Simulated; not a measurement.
# YH+ (doublet): trial inputs and their diagnosis

1 input is run for YH+ (doublet) as typed; the log has to tell whether the result can be used and what must change.

Program: an electronic-structure code, Gaussian basis. Level of theory: the settings change from run to run. These are calculated values, not measurements.

19 further runs of the same task are left out: 7 for a known fault of the program, 3 that didn't finish, 9 set aside as unsound or not needed.

## Step 1: What is computed

The geometry is a PBE0/def2-TZVP stationary point (not a proven minimum) of the parent state, kept for this charge and spin. No spin-orbit coupling is included. Elements past krypton take def2 core potentials.

2 atoms, charge 1, spin multiplicity 2.

Atoms are counted from 1 here; the program's logs count them from 0.

Bond lengths: Y1–H2 1.912 Å.

## Step 2: Input 1

in.yaml

```yaml
crystal:
  periodic: [false, false, false]
  atoms:
    - {symbol: Y, position_ang: [0.000000, 0.000000, 0.000000]}
    - {symbol: H, position_ang: [0.000000, 0.000000, 1.912400]}
basis:
  gaussian: {orbitals: def2-TZVPP}
total_charge: 1
magnetization: {spin_polarized: false, initial_magnetization: 1}
correlation: {method: ccsdt_q_b, electrons: outside_noble_gas}
scf: {lower_state_search: full}
nroots: 3
```

The run is started by

```bash
$ dft run in.yaml --threads 1 --pin off --events-out ev --progress --plain --max-ram 2393MiB
```

Output:

```text
Error: YAML parse error: error: line 12 column 1: unknown field `nroots`, expected one of crystal, accuracy, basis, kpoints, hamiltonian, magnetization, projection, total_charge, correlation, batch, efield, external_charges, scf, relax, neb, saddle, md, ramp, phonons, dielectric, real_time, elastic, magnetic_configurations, gw, evaluate, workflow, output, checkpoint, execution
  --> <input>:12:1
   |
10 | correlation: {method: ccsdt_q_b, electrons: outside_noble_gas}
11 | scf: {lower_state_search: full}
12 | nroots: 3
   | ^ unknown field `nroots`, expected one of crystal, accuracy, basis, kpoints, hamiltonian, magnetization, projection, total_charge, correlation, batch, efield, external_charges, scf, relax, neb, saddle, md, ramp, phonons, dielectric, real_time, elastic, magnetic_configurations, gw, evaluate, workflow, output, checkpoint, execution
```

It took 0.07 s on 1 thread of AMD EPYC, shared host.

What is wrong: The run was refused. The input holds a key that the program doesn't read here. To mend it, remove it or spell it as the reference does.

## Step 3: Summary

```
input                          level    ended                                                     cause    time
    1  CCSDT(Q)/B on ROHF/def2-TZVPP  refused  the input holds a key that the program doesn't read here  0.07 s
```

1 refused.
